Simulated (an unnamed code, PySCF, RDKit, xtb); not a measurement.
**MoH3Cl2O3F: which of the isomers drawn lies lowest?**

A sample of isomers of MoH3Cl2O3F is drawn. Aim: find which of them has the lowest free energy at 298.15 K, then its properties. The sample is small against all isomers, and the most stable one of this formula need not be in it. One structure proposed beforehand is put among the starts (marked given), to see whether the search confirms or beats it.

The funnel: GFN2-xTB relaxations, single points with a density functional, relaxations at PBE0-D4/def2-SVP, harmonic vibrations (at GFN2-xTB), and a last energy at a higher level. All values are calculated.

3 further runs of the same task are left out: 1 that didn't finish, 2 set aside as unsound or not needed.

### Step 1. Drawing up candidates

Isomers were drawn by moving bonds and hydrogen atoms under normal valences; this is a sample, not all of them. O–O, O–halogen and N–halogen bonds and N–N–N chains are not drawn. That gives 1 candidate.

| label | SMILES | spin |
| --- | --- | --- |
| c936 | [OH][Mo]([OH])([OH])([F])([Cl])[Cl] | singlet |

Candidates are built by distance geometry, with a force field where one applies, in up to four conformers (letters a to d). 6 more come from a given structure, shaken or with two atoms exchanged.

### Step 2. Cheap relaxation of all starts

All 10 starts are relaxed the same way. One of them, c582 (given structure shaken), in full:

start.xyz reads:

```xyz
10
c582
Cl     0.347129     2.480579     0.524776
Cl    -0.751696     0.771923    -1.409768
F     -1.024439     0.422376     1.198491
Mo    -0.111968     0.316857     0.107083
O     -0.480854    -1.640149    -0.433298
O      1.226822    -0.424687     1.661371
O      0.650111    -0.249630    -1.385833
H     -1.680689    -2.228860    -0.302054
H      1.858953    -0.428783     1.745953
H      1.517942    -0.038106    -2.075211
```

On the command line:

```bash
xtb start.xyz --gfn 2 --opt --uhf 2
```

What it wrote (excerpt; [...] marks lines left out):

```text
* xtb version 6.7.1
[...]
          :  # basis functions                  49          :
[...]
          :  # electrons                        48          :
[...]
          :  Hamiltonian                  GFN2-xTB          :
[...]
          :  net charge                          0          :
          :  unpaired electrons                  2          :
[...]
   *** convergence criteria satisfied after 19 iterations ***
[...]
   *** GEOMETRY OPTIMIZATION CONVERGED AFTER 29 ITERATIONS ***
[...]
   *** convergence criteria satisfied after 4 iterations ***
[...]
         ::                     SUMMARY                     ::
         :::::::::::::::::::::::::::::::::::::::::::::::::::::
         :: total energy             -29.728007743470 Eh    ::
         :: gradient norm              0.000627233523 Eh/a0 ::
         :: HOMO-LUMO gap              1.674151436538 eV    ::
         ::.................................................::
         :: SCC energy               -29.804920081263 Eh    ::
         :: -> isotropic ES            0.154297784572 Eh    ::
         :: -> anisotropic ES         -0.005686837183 Eh    ::
         :: -> anisotropic XC         -0.006236707800 Eh    ::
         :: -> dispersion             -0.009698410221 Eh    ::
         :: repulsion energy           0.076912337793 Eh    ::
         :: add. restraining           0.000000000000 Eh    ::
         :: total charge               0.000000000333 e     ::
         :::::::::::::::::::::::::::::::::::::::::::::::::::::
[...]
        25        1.0000           -0.3457802              -9.4092 (HOMO)
        26                         -0.2842563              -7.7350 (LUMO)
[...]
     #   Z          covCN         q      C6AA      α(0)
     1  17 Cl       0.783    -0.150   103.711    15.578
     2  17 Cl       0.784    -0.151   103.716    15.579
     3   9 F        0.736    -0.343    12.829     4.230
     4  42 Mo       4.714     1.123   327.854    37.241
     5   8 O        1.605    -0.520    23.349     6.522
     6   8 O        1.606    -0.520    23.348     6.521
     7   8 O        1.609    -0.490    22.708     6.432
     8   1 H        0.808     0.342     0.606     1.223
     9   1 H        0.808     0.342     0.606     1.222
    10   1 H        0.806     0.366     0.552     1.167
[...]
     #   Z sym  total        # sym  WBO       # sym  WBO       # sym  WBO
 ---------------------------------------------------------------------------
     1  17 Cl   0.818 --     4 Mo   0.612     2 Cl   0.102
     2  17 Cl   0.819 --     4 Mo   0.612     1 Cl   0.102
     3   9 F    1.162 --     4 Mo   0.999
     4  42 Mo   5.863 --     7 O    1.286     6 O    1.121     5 O    1.120
                             3 F    0.999     2 Cl   0.612     1 Cl   0.612
     5   8 O    2.134 --     4 Mo   1.120     8 H    0.835
     6   8 O    2.135 --     4 Mo   1.121     9 H    0.835
     7   8 O    2.316 --     4 Mo   1.286    10 H    0.829
     8   1 H    0.882 --     5 O    0.835
     9   1 H    0.882 --     6 O    0.835
    10   1 H    0.866 --     7 O    0.829
 ---------------------------------------------------------------------------
[...]
molecular dipole:
                 x           y           z       tot (Debye)
 q only:        0.864      -0.194      -0.961
   full:        0.884      -0.249      -0.943       3.346
molecular quadrupole (traceless):
[...]
          | TOTAL ENERGY              -29.728007743470 Eh   |
          | GRADIENT NORM               0.000627233523 Eh/α |
          | HOMO-LUMO GAP               1.674151436538 eV   |
           -------------------------------------------------
[...]
```

### Step 3. Distinct minima at GFN2-xTB

10 of the 10 relaxations converged; 6 ended on a minimum already found. 4 distinct structures remain:

| label | start | SMILES after | spin | energy (kcal/mol) | note |
| --- | --- | --- | --- | --- | --- |
| c546 | altered | [OH][Mo]([OH])([OH])([F])([Cl])[Cl] | singlet | 0.0 |  |
| c936c | drawn | [OH][Mo]([OH])([OH])([F])([Cl])[Cl] | singlet | 1.3 |  |
| c582 | altered | [OH][Mo]([OH])([OH])([F])([Cl])[Cl] | triplet | 71.8 |  |
| c819 | altered | [Cl].[O][MoH]([OH])([OH])([F])[Cl] ‡ | triplet | 84.7 | loosely bound |

‡ marks the bonded skeleton alone, with all bonds drawn single: no Lewis structure was assigned that passes a check against the bond lengths.

GFN2-xTB has no spin polarisation, so it can't rank spin states and is rough for open shells.

### Step 4. Single points on the low minima

A choice of the minima (the low ones first, few conformers of a pattern, up to a cap) and the lowest that fell apart get a single point at r2SCAN-D4/def2-SVP on the tight-binding geometry, and one at HF/STO-3G for comparison. The first, c546:

input.yaml reads:

```yaml
crystal:
  periodic: [false, false, false]
  atoms:
    - {symbol: Cl, position_ang: [0.203878, 2.363569, 0.647209]}
    - {symbol: Cl, position_ang: [-1.802038, 1.134197, -1.448200]}
    - {symbol: F, position_ang: [-1.729701, 0.416712, 1.273220]}
    - {symbol: Mo, position_ang: [-0.387321, 0.270947, 0.072482]}
    - {symbol: O, position_ang: [-1.016984, -1.343648, -0.327991]}
    - {symbol: O, position_ang: [0.635197, -0.331508, 1.397910]}
    - {symbol: O, position_ang: [0.886674, 0.224420, -1.119871]}
    - {symbol: H, position_ang: [-1.527426, -2.138056, -0.487616]}
    - {symbol: H, position_ang: [1.064344, -0.541984, 2.227718]}
    - {symbol: H, position_ang: [1.565221, 0.273478, -1.797324]}
basis:
  gaussian:
    orbitals: def2-SVP
hamiltonian:
  xc: {name: r2SCAN}
  dispersion: d4
scf:
  lower_state_search: off
output: {orbitals: {seedname: orbitals}}
```

On the command line:

```bash
dft run input.yaml --threads 2 --pin off --max-ram 6090MiB --events-out events.jsonl --progress --plain --runs-dir runs
```

What it wrote (excerpt; [...] marks lines left out):

```text
Warning: RAYON_NUM_THREADS=2 ignored (pool sized by the plan → 2); use --threads N
Functional definition: r2SCAN
  name "r2SCAN"
[...]
1444 factors; their error is unknown
[...]
mean field -35793.20479932 eV, -1315.3760148694 hartree, gradient 7.3e-6 eV, S^2 0.000000; 0 other end points of the search recorded, 0 dependent functions left out
reference -35793.20482693 eV, -1315.3760158840 hartree; 42, 42 occupied and 96, 96 virtual orbitals, 1444 factors
Total energy: -35793.29004338 eV, -1315.3791475307 hartree
Checks for a lower state left out: stability, starts, cluster_reference, orbital_swaps, neighbouring_geometries, increment
```

Run time: 6.3 s. Hardware: 2 threads of AMD EPYC 7R43 (Zen 3), shared host; peak memory 0.2 GiB.

Relative energies in kcal/mol, each column from its lowest structure that stays in one piece:

| label | SMILES | spin | GFN2-xTB | HF/STO-3G | r2SCAN-D4/def2-SVP |
| --- | --- | --- | --- | --- | --- |
| c936c | [OH][Mo]([OH])([OH])([F])([Cl])[Cl] | singlet | 1.3 | 3.1 | 0.0 |
| c546 | [OH][Mo]([OH])([OH])([F])([Cl])[Cl] | singlet | 0.0 | 0.0 | 0.5 |
| c582 | [OH][Mo]([OH])([OH])([F])([Cl])[Cl] | triplet | 71.8 | 24.6 | 36.4 |
| c819 | [Cl].[O][MoH]([OH])([OH])([F])[Cl] ‡ | triplet | 84.7 | – | 121.0 |

‡ marks the bonded skeleton alone, with all bonds drawn single: no Lewis structure was assigned that passes a check against the bond lengths.

### Step 5. Refinement at PBE0-D4/def2-SVP

3 candidates are relaxed at PBE0-D4/def2-SVP (chosen among the lowest in one piece, with other spins of them). The first, c546:

input.yaml reads:

```yaml
crystal:
  periodic: [false, false, false]
  atoms:
    - symbol: Cl
      position_ang: [0.203878, 2.363569, 0.647209]
    - symbol: Cl
      position_ang: [-1.802038, 1.134197, -1.448200]
    - symbol: F
      position_ang: [-1.729701, 0.416712, 1.273220]
    - symbol: Mo
      position_ang: [-0.387321, 0.270947, 0.072482]
    - symbol: O
      position_ang: [-1.016984, -1.343648, -0.327991]
    - symbol: O
      position_ang: [0.635197, -0.331508, 1.397910]
    - symbol: O
      position_ang: [0.886674, 0.224420, -1.119871]
    - symbol: H
      position_ang: [-1.527426, -2.138056, -0.487616]
    - symbol: H
      position_ang: [1.064344, -0.541984, 2.227718]
    - symbol: H
      position_ang: [1.565221, 0.273478, -1.797324]
basis:
  gaussian: {orbitals: def2-SVP}
hamiltonian: {xc: pbe0, dispersion: d4}
scf: {lower_state_search: "off"}
relax: {f_tol: 0.006}
```

On the command line:

```bash
dft run input.yaml --threads 2 --pin off --max-ram 6090MiB --events-out events.jsonl --progress --plain --runs-dir runs
```

What it wrote (excerpt; [...] marks lines left out):

```text
Warning: RAYON_NUM_THREADS=2 ignored (pool sized by the plan → 2); use --threads N
[...]
Functional definition: PBE0
  name "PBE0"
[...]
1435 factors; integrals over basis functions are off by at most 1.8e-4 eV
[...]
mean field -35779.32773504 eV, -1314.8660421634 hartree, gradient 5.8e-6 eV, S^2 0.000000; 0 other end points of the search recorded, 0 dependent functions left out
[...]
reference -35779.32779312 eV, -1314.8660442978 hartree; 42, 42 occupied and 96, 96 virtual orbitals, 1435 factors
relax step   1: F+E_penalty+E_count = -35779.63359867 eV  Δ(F+E_penalty+E_count) = +0.000e0 eV  max|allowed force component| = 2.443e0 eV/Å  Δτ_max = 0.0000 Å  (19 SCF iters, accepted)
[...]
relax step   6: F+E_penalty+E_count = -35780.37514283 eV  Δ(F+E_penalty+E_count) = -2.026e-2 eV  max|allowed force component| = 5.061e-1 eV/Å  Δτ_max = 0.0399 Å  (25 SCF iters, accepted)
[...]
Atom 1 at    -2.034670     0.794047    -1.369692 Å, force     0.000738    -0.000265     0.000284 eV/Å
Atom 2 at    -1.367554     0.672293     1.495704 Å, force     0.003710    -0.002673    -0.005428 eV/Å
Atom 3 at    -0.284614     0.124268     0.080699 Å, force    -0.005662     0.005226     0.002704 eV/Å
Atom 4 at    -1.053279    -1.523467    -0.215118 Å, force    -0.000474    -0.000107    -0.000879 eV/Å
Atom 5 at     0.794000    -0.468028     1.464546 Å, force     0.001631    -0.000738     0.000501 eV/Å
Atom 6 at     1.054983    -0.107246    -1.148355 Å, force    -0.000960    -0.001066     0.000202 eV/Å
Atom 7 at    -1.797884    -1.643458    -0.825013 Å, force     0.000421     0.000145     0.000803 eV/Å
Atom 8 at     0.484012    -0.410814     2.381523 Å, force     0.000360    -0.000240     0.001707 eV/Å
Atom 9 at     1.737788     0.516120    -1.431897 Å, force     0.000595     0.000304     0.000215 eV/Å
Dipole moment:     0.376353    -0.456121     0.022112 e Å
Checks for a lower state left out: stability, starts, cluster_reference, orbital_swaps, neighbouring_geometries, increment
```

Wall time 2.7 min (2 threads of AMD EPYC 7R43 (Zen 3), shared host); peak memory 0.39 GiB.

Energy change by step (eV): 0.0000, -0.4261, -0.4655, -0.6264, -0.7213, -0.7415, -0.7454, -0.7477, -0.7354, -0.7665, -0.7789, -0.7886, -0.8108, -0.8246, -0.8529, -0.8228, -0.8698, -0.8738, -0.8746, -0.8747, -0.8747, -0.8747.

After the run. Bond lengths: Cl1–Mo4 2.342 Å, Cl2–Mo4 2.370 Å, F3–Mo4 1.864 Å, Mo4–O5 1.842 Å, Mo4–O6 1.852 Å, Mo4–O7 1.833 Å, O5–H8 0.970 Å, O6–H9 0.970 Å, O7–H10 0.967 Å. Some angles: Cl1–Mo4–Cl2 84.9°, Cl1–Mo4–F3 84.4°, Cl1–Mo4–O5 165.7°, Cl1–Mo4–O6 99.9°, Cl1–Mo4–O7 84.2°, Cl2–Mo4–F3 87.3°, Cl2–Mo4–O5 81.2°, Cl2–Mo4–O6 168.0°, Cl2–Mo4–O7 99.5°, F3–Mo4–O5 98.2°.

### Step 6. The relaxed candidates

| label | spin | r2SCAN-D4/def2-SVP (kcal/mol) | PBE0-D4/def2-SVP, relaxed (kcal/mol) | time |
| --- | --- | --- | --- | --- |
| c936c | singlet | 0.0 | 0.0 | 3.4 min |
| c546 | singlet | 0.5 | 1.5 | 2.7 min |
| c582 | triplet | 36.4 | 28.9 | 6 min |

c936c: Bond lengths: Cl1–Mo4 2.430 Å, Cl2–Mo4 2.291 Å, F3–Mo4 1.875 Å, Mo4–O5 1.846 Å, Mo4–O6 1.834 Å, Mo4–O7 1.834 Å, O5–H8 0.969 Å, O6–H9 0.970 Å, O7–H10 0.970 Å. Some angles: Cl1–Mo4–Cl2 100.1°, Cl1–Mo4–F3 87.9°, Cl1–Mo4–O5 169.7°, Cl1–Mo4–O6 78.9°, Cl1–Mo4–O7 78.9°, Cl2–Mo4–F3 172.0°, Cl2–Mo4–O5 90.2°, Cl2–Mo4–O6 90.7°, Cl2–Mo4–O7 90.8°, F3–Mo4–O5 81.8°.

c546: Bond lengths: Cl1–Mo4 2.342 Å, Cl2–Mo4 2.370 Å, F3–Mo4 1.864 Å, Mo4–O5 1.842 Å, Mo4–O6 1.852 Å, Mo4–O7 1.833 Å, O5–H8 0.970 Å, O6–H9 0.970 Å, O7–H10 0.967 Å. Some angles: Cl1–Mo4–Cl2 84.9°, Cl1–Mo4–F3 84.4°, Cl1–Mo4–O5 165.7°, Cl1–Mo4–O6 99.9°, Cl1–Mo4–O7 84.2°, Cl2–Mo4–F3 87.3°, Cl2–Mo4–O5 81.2°, Cl2–Mo4–O6 168.0°, Cl2–Mo4–O7 99.5°, F3–Mo4–O5 98.2°.

c582: Bond lengths: Cl1–Mo4 2.592 Å, Cl2–Mo4 2.592 Å, F3–Mo4 1.836 Å, Mo4–O5 1.855 Å, Mo4–O6 1.855 Å, Mo4–O7 1.837 Å, O5–H8 0.969 Å, O6–H9 0.969 Å, O7–H10 0.966 Å. Some angles: Cl1–Mo4–Cl2 62.3°, Cl1–Mo4–F3 79.1°, Cl1–Mo4–O5 164.5°, Cl1–Mo4–O6 102.3°, Cl1–Mo4–O7 81.1°, Cl2–Mo4–F3 79.1°, Cl2–Mo4–O5 102.3°, Cl2–Mo4–O6 164.4°, Cl2–Mo4–O7 81.0°, F3–Mo4–O5 96.5°.

### Step 7. Are they minima? Harmonic frequencies

The lowest few in one piece go on as finalists. In this search the thermal terms come from GFN2-xTB at its own nearest minimum. The first, c546:

start.xyz reads:

```xyz
10
c546
Cl     0.359060     2.374412     0.005140
Cl    -2.034670     0.794047    -1.369692
F     -1.367554     0.672293     1.495704
Mo    -0.284614     0.124268     0.080699
O     -1.053279    -1.523467    -0.215118
O      0.794000    -0.468028     1.464546
O      1.054983    -0.107246    -1.148355
H     -1.797884    -1.643458    -0.825013
H      0.484012    -0.410814     2.381523
H      1.737788     0.516120    -1.431897
```

On the command line:

```bash
xtb start.xyz --gfn 2 --ohess tight
```

What it wrote (excerpt; [...] marks lines left out):

```text
* xtb version 6.7.1
[...]
          :  # basis functions                  49          :
[...]
          :  # electrons                        48          :
[...]
          :  Hamiltonian                  GFN2-xTB          :
[...]
          :  net charge                          0          :
          :  unpaired electrons                  0          :
[...]
   *** convergence criteria satisfied after 19 iterations ***
[...]
   *** GEOMETRY OPTIMIZATION CONVERGED AFTER 31 ITERATIONS ***
[...]
   *** convergence criteria satisfied after 3 iterations ***
[...]
         ::                     SUMMARY                     ::
         :::::::::::::::::::::::::::::::::::::::::::::::::::::
         :: total energy             -29.842364709664 Eh    ::
         :: gradient norm              0.000179815580 Eh/a0 ::
         :: HOMO-LUMO gap              3.397134573606 eV    ::
         ::.................................................::
         :: SCC energy               -29.930513545493 Eh    ::
         :: -> isotropic ES            0.178264866085 Eh    ::
         :: -> anisotropic ES         -0.007660077752 Eh    ::
         :: -> anisotropic XC         -0.006907128281 Eh    ::
         :: -> dispersion             -0.010165045333 Eh    ::
         :: repulsion energy           0.088148835829 Eh    ::
         :: add. restraining           0.000000000000 Eh    ::
         :: total charge              -0.000000000000 e     ::
         :::::::::::::::::::::::::::::::::::::::::::::::::::::
[...]
        24        2.0000           -0.4240070             -11.5378 (HOMO)
        25                         -0.2991653              -8.1407 (LUMO)
[...]
molecular dipole:
                 x           y           z       tot (Debye)
 q only:        1.262      -1.775      -0.135
   full:        1.364      -2.271       0.065       6.736
molecular quadrupole (traceless):
[...]
          | TOTAL ENERGY              -29.842364709837 Eh   |
          | TOTAL ENTHALPY            -29.788738955978 Eh   |
          | TOTAL FREE ENERGY         -29.836216110020 Eh   |
          | GRADIENT NORM               0.000179832158 Eh/α |
[...]
```

### Step 8. Zero-point energy and free-energy terms

As xtb prints them, at 298.15 K, with its own treatment of low modes:

| label | SMILES | spin | lowest mode (cm⁻¹) | zero-point (kcal/mol) | G − E (kcal/mol) |
| --- | --- | --- | --- | --- | --- |
| c936c | [OH][Mo]([OH])([OH])([F])([Cl])[Cl] | singlet | 131 | 26.1 | 3.6 |
| c546 | [OH][Mo]([OH])([OH])([F])([Cl])[Cl] | singlet | 140 | 26.2 | 3.9 |
| c582 | [OH][Mo]([OH])([OH])([F])([Cl])[Cl] | triplet | 91 | 25.8 | 2.5 |

### Step 9. Last filter: a higher level

Single points at CCSD(T)/def2-SVP + MP2/def2-TZVPP - MP2/def2-SVP on the refined geometries decide the order.

c936c, CCSD(T)/def2-SVP:

input.yaml reads:

```yaml
crystal:
  periodic: [false, false, false]
  atoms:
    - symbol: Cl
      position_ang: [2.182479, 0.247489, -0.516113]
    - symbol: Cl
      position_ang: [-1.160021, 0.967951, 0.672624]
    - symbol: F
      position_ang: [0.847293, 1.460358, -2.932652]
    - symbol: Mo
      position_ang: [0.062978, 1.180344, -1.252725]
    - symbol: O
      position_ang: [-1.394084, 1.930979, -2.102726]
    - symbol: O
      position_ang: [0.893592, 2.673426, -0.586274]
    - symbol: O
      position_ang: [-0.181188, -0.596730, -1.634661]
    - symbol: H
      position_ang: [-1.351952, 2.211686, -3.029373]
    - symbol: H
      position_ang: [1.766628, 2.655916, -0.164685]
    - symbol: H
      position_ang: [0.471607, -1.282901, -1.426851]
basis:
  gaussian: {orbitals: def2-SVP}
correlation: {method: ccsd_t, frozen_orbitals: {F: 1, Mo: 0, H: 0, O: 1, Cl: 5}}
```

On the command line:

```bash
dft run input.yaml --threads 2 --pin off --max-ram 6090MiB --events-out events.jsonl --progress --plain --runs-dir runs
```

What it wrote (excerpt; [...] marks lines left out):

```text
Warning: RAYON_NUM_THREADS=2 ignored (pool sized by the plan → 2); use --threads N
Functional definition: HF
  name "HF"
[...]
1314 factors; integrals over basis functions are off by at most 1.1e-3 eV
[...]
mean field -35695.42641443 eV, -1311.7827255012 hartree, gradient 2.4e-6 eV, S^2 0.000000; 1 other end points of the search recorded, 0 dependent functions left out
14 core orbitals not correlated: weight in the atoms' cores, before any rotation towards them, 1.000 or more for the frozen orbitals, at most 0.000 for the correlated occupied ones
reference -35695.42641443 eV, -1311.7827255012 hartree; 28, 28 occupied and 96, 96 virtual orbitals, 1314 factors
second order -40.83027541 eV of doubles, -0.00000000 eV of singles
cycle   1  -37.34755839 eV  change     3.5e0 eV  update   3.6e-1
[...]
cycle  15  -39.77753068 eV  change   -5.1e-7 eV  update   1.6e-5
perturbative correction -1.85780404 eV, -0.0682730393 hartree
Total energy: -35737.06174914 eV, -1313.3127958306 hartree
```

Run time: 2 min. Hardware: 2 threads of AMD EPYC 7R43 (Zen 3), shared host; peak memory 1.2 GiB.

### Step 10. c936c at MP2/def2-TZVPP

input.yaml reads:

```yaml
crystal:
  periodic: [false, false, false]
  atoms:
    - {symbol: Cl, position_ang: [2.182479, 0.247489, -0.516113]}
    - {symbol: Cl, position_ang: [-1.160021, 0.967951, 0.672624]}
    - {symbol: F, position_ang: [0.847293, 1.460358, -2.932652]}
    - {symbol: Mo, position_ang: [0.062978, 1.180344, -1.252725]}
    - {symbol: O, position_ang: [-1.394084, 1.930979, -2.102726]}
    - {symbol: O, position_ang: [0.893592, 2.673426, -0.586274]}
    - {symbol: O, position_ang: [-0.181188, -0.596730, -1.634661]}
    - {symbol: H, position_ang: [-1.351952, 2.211686, -3.029373]}
    - {symbol: H, position_ang: [1.766628, 2.655916, -0.164685]}
    - {symbol: H, position_ang: [0.471607, -1.282901, -1.426851]}
basis:
  gaussian:
    orbitals: def2-TZVPP
correlation:
  method: mp2
  frozen_orbitals: {F: 1, Mo: 0, H: 0, O: 1, Cl: 5}
```

On the command line:

```bash
dft run input.yaml --threads 2 --pin off --max-ram 6090MiB --events-out events.jsonl --progress --plain --runs-dir runs
```

What it wrote (excerpt; [...] marks lines left out):

```text
Warning: RAYON_NUM_THREADS=2 ignored (pool sized by the plan → 2); use --threads N
[... 2 set-up lines as earlier in the session ...]
[...]
1952 factors; integrals over basis functions are off by at most 1.3e-3 eV
[...]
mean field -35716.43183534 eV, -1312.5546604819 hartree, gradient 1.7e-6 eV, S^2 0.000000; 0 other end points of the search recorded, 0 dependent functions left out
14 core orbitals not correlated: weight in the atoms' cores, before any rotation towards them, 1.000 or more for the frozen orbitals, at most 0.000 for the correlated occupied ones
reference -35716.43183534 eV, -1312.5546604819 hartree; 28, 28 occupied and 264, 264 virtual orbitals, 1952 factors
second order -54.32353041 eV of doubles, -0.00000000 eV of singles
Total energy: -35770.75536575 eV, -1314.5510134026 hartree
```

It took 34 s on 2 threads of AMD EPYC 7R43 (Zen 3), shared host; peak memory 1.1 GiB.

(Continued in part 2 of 2.)
